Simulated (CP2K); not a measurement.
**CH7ClOSiSn (SMILES C[SiH](Cl)[SnH2][OH]) at GFN2-xTB**

Aim: the energy change on altering one bond length of CH7ClOSiSn at GFN2-xTB, from 2 runs. 

The results are computed with CP2K 2026.2.

1 further run of the same task is left out (set aside as unsound or not needed).

### 1 The structure to begin with

CH7ClOSiSn has 12 atoms, charge 0, and is taken as a singlet. As SMILES, `C[SiH](Cl)[SnH2][OH]`. Geometry: a rough force-field guess. This is one conformer, not always the lowest.

Bond lengths: C1–Si2 1.830 Å, Si2–Cl3 2.068 Å, Si2–Sn4 2.531 Å, Sn4–O5 2.021 Å, C1–H6 1.099 Å, C1–H7 1.078 Å, C1–H8 1.167 Å, Si2–H9 1.510 Å, Sn4–H10 1.676 Å, Sn4–H11 1.762 Å, O5–H12 0.984 Å. Some angles: C1–Si2–Cl3 107.3°, C1–Si2–Sn4 111.6°, Cl3–Si2–Sn4 108.5°, Si2–Sn4–O5 107.6°, C1–Si2–H9 110.3°, Cl3–Si2–H9 109.4°, Sn4–Si2–H9 109.8°, Si2–C1–H6 111.9°, Si2–C1–H7 111.4°, Si2–C1–H8 106.1°.

### 2 A single-point energy at GFN2-xTB

molecule.xyz

```xyz
12

C     -1.184600    -0.611600     1.245300
Si     0.541600    -0.067100     0.975400
Cl     1.776400    -1.576600     1.664800
Sn     1.025800     0.305400    -1.480500
O     -0.316900     1.647300    -2.172600
H     -1.419700    -0.711300     2.313800
H     -1.408000    -1.503800     0.682700
H     -1.861900     0.252600     0.850400
H      0.817700     1.199800     1.749500
H      2.596300     0.849100    -1.700600
H      0.689900    -1.213500    -2.307300
H     -1.179700     1.374600    -1.787000
```

molecule.inp

```
&GLOBAL
  PROJECT_NAME molecule
  RUN_TYPE ENERGY
  PRINT_LEVEL MEDIUM
&END GLOBAL
&FORCE_EVAL
  METHOD QUICKSTEP
  &DFT
    ! Quickstep
    &QS
      METHOD XTB
      EPS_DEFAULT 1.0E-10
      &XTB
        GFN_TYPE TBLITE
        &TBLITE
          METHOD GFN2
        &END TBLITE
        CHECK_ATOMIC_CHARGES F
      &END XTB
    &END QS
    ! cluster boundary conditions
    &POISSON
      PERIODIC NONE
      POISSON_SOLVER ANALYTIC
    &END POISSON
    &SCF
      SCF_GUESS ATOMIC
      EPS_SCF 1.0E-06
      MAX_SCF 150
      ADDED_MOS 4
      &DIAGONALIZATION
        ALGORITHM STANDARD
      &END DIAGONALIZATION
      &MIXING
        METHOD DIRECT_P_MIXING
        ALPHA 0.4
      &END MIXING
      &SMEAR ON
        METHOD FERMI_DIRAC
        ELECTRONIC_TEMPERATURE [K] 300
      &END SMEAR
    &END SCF
    &PRINT
      &MOMENTS
        PERIODIC F
        REFERENCE COM
        MAX_MOMENT 1
      &END MOMENTS
      &MO ON
        ENERGIES T
        OCCUPATION_NUMBERS T
        NDIGITS 6
        &EACH
          QS_SCF 0
        &END EACH
        ADD_LAST NUMERIC
      &END MO
      &HIRSHFELD OFF
      &END HIRSHFELD
    &END PRINT
  &END DFT
  ! structure
  &SUBSYS
    ! box in angstrom
    &CELL
      ABC 16.5 15.2 16.6
      PERIODIC NONE
    &END CELL
    &TOPOLOGY
      COORD_FILE_NAME molecule.xyz
      COORD_FILE_FORMAT XYZ
      &CENTER_COORDINATES
      &END CENTER_COORDINATES
    &END TOPOLOGY
  &END SUBSYS
&END FORCE_EVAL
```

Launch:

```
$ OMP_NUM_THREADS=1 cp2k.psmp -i molecule.inp > molecule.out 2>&1
```

Output:

```text
CP2K| version string:                                       CP2K version 2026.2
[...]
 GLOBAL| Method name                                                        CP2K
[...]
 GLOBAL| Run type                                                         ENERGY
[...]
                             - Atoms:                                         12
[...]
                             - Spherical basis functions:                     42
[...]
 Number of electrons:                                                         32
[...]
  *** SCF run converged in    29 steps ***
[...]
  Fermi energy:                                                -0.26743694636210
[...]
 TB_DIPOLE| Moment [Debye]         -1.39281007      -0.11393277       1.47016381
 TB_DIPOLE| Derivative [a.u.]       0.00000000       0.00000000       0.00000000
[...]
 ENERGY| Total FORCE_EVAL ( QS ) energy [hartree]            -18.175760070136594
[...]
```

It took 1 s on 1 thread of Intel Xeon 6975P-C (Granite Rapids), shared host; peak memory 0.19 GiB.

### 3 The distorted shape at the same level

molecule.xyz

```xyz
12

C     -1.050319    -0.745801     1.314516
Si     0.675881    -0.201301     1.044616
Cl     1.910681    -1.710801     1.734016
Sn     1.160081     0.171199    -1.411284
O     -0.316900     1.647300    -2.172600
H     -1.285419    -0.845501     2.383016
H     -1.273719    -1.638001     0.751916
H     -1.727619     0.118399     0.919616
H      0.951981     1.065599     1.818716
H      2.730581     0.714899    -1.631384
H      0.824181    -1.347701    -2.238084
H     -1.179700     1.374600    -1.787000
```

run.inp

```
&global
  project run
  run_type ENERGY
  print_level MEDIUM
&end global

&force_eval
  method QS
  &dft
    charge 0
    multiplicity 1
    # Quickstep
    &qs
      method XTB
      eps_default 1.0E-10
      &xtb
        gfn_type TBLITE
        &tblite
          method GFN2
        &end tblite
        check_atomic_charges F
      &end xtb
    &end qs
    # isolated system
    &poisson
      periodic NONE
      poisson_solver ANALYTIC
    &end poisson
    &scf
      scf_guess ATOMIC
      eps_scf 1.0E-06
      max_scf 150
      added_mos 4
      &diagonalization
        algorithm STANDARD
      &end diagonalization
      &mixing
        method DIRECT_P_MIXING
        alpha 0.4
      &end mixing
      &smear ON
        method FERMI_DIRAC
        electronic_temperature [K] 300
      &end smear
    &end scf
    &print
      &moments
        periodic F
        reference COM
        max_moment 1
      &end moments
      &mo ON
        energies T
        occupation_numbers T
        ndigits 6
        &each
          qs_scf 0
        &end each
        add_last NUMERIC
      &end mo
      &hirshfeld OFF
      &end hirshfeld
    &end print
  &end dft
  # atoms, cell and kinds
  &subsys
    # vacuum box
    &cell
      abc [angstrom] 16.5 15.4 16.6
      periodic NONE
    &end cell
    &topology
      coord_file_name molecule.xyz
      coord_file_format XYZ
      &center_coordinates
      &end center_coordinates
    &end topology
  &end subsys
&end force_eval
```

Launch:

```
$ OMP_NUM_THREADS=1 cp2k.psmp -i run.inp > run.out 2>&1
```

Output:

```text
CP2K| version string:                                       CP2K version 2026.2
[...]
 GLOBAL| Method name                                                        CP2K
[...]
 GLOBAL| Run type                                                         ENERGY
[...]
                             - Atoms:                                         12
[...]
                             - Spherical basis functions:                     42
[...]
 Number of electrons:                                                         32
[...]
  *** SCF run converged in    29 steps ***
[...]
  Fermi energy:                                                -0.29082295616027
[...]
 TB_DIPOLE| Moment [Debye]         -0.93189399      -0.77219459       2.15990307
 TB_DIPOLE| Derivative [a.u.]       0.00000000       0.00000000       0.00000000
[...]
 ENERGY| Total FORCE_EVAL ( QS ) energy [hartree]            -18.167994885831625
[...]
```

It took 0.99 s on 1 thread of Intel Xeon 6975P-C (Granite Rapids), shared host; peak memory 0.19 GiB.

### 4 What came out

Level: GFN2-xTB.

| quantity | value |
| --- | --- |
| first shape: total energy | -18.17576 Eh |
| first shape: dipole moment (from atomic charges alone) | 2.03 D |
| first shape: HOMO energy | -10.65 eV |
| first shape: LUMO energy | -6.40 eV |
| first shape: HOMO–LUMO gap | 4.25 eV |
| distorted shape: total energy | -18.16799 Eh |
| distorted shape: dipole moment (from atomic charges alone) | 2.48 D |
| distorted shape: HOMO energy | -10.75 eV |
| distorted shape: LUMO energy | -7.04 eV |
| distorted shape: HOMO–LUMO gap | 3.71 eV |
| energy change with the Sn4–O5 bond stretched from 2.021 to 2.223 Å | 0.211 eV |

What this shows: With the Sn4–O5 bond stretched from 2.021 to 2.223 Å the energy rises by 0.21 eV (4.9 kcal/mol). The first shape isn't relaxed at this level, so the change isn't measured from a minimum. The dipole (first shape) comes from point charges on the atoms alone, without atomic dipoles, so it is partial. The dipole (distorted shape) comes from point charges on the atoms alone, without atomic dipoles, so it is partial.
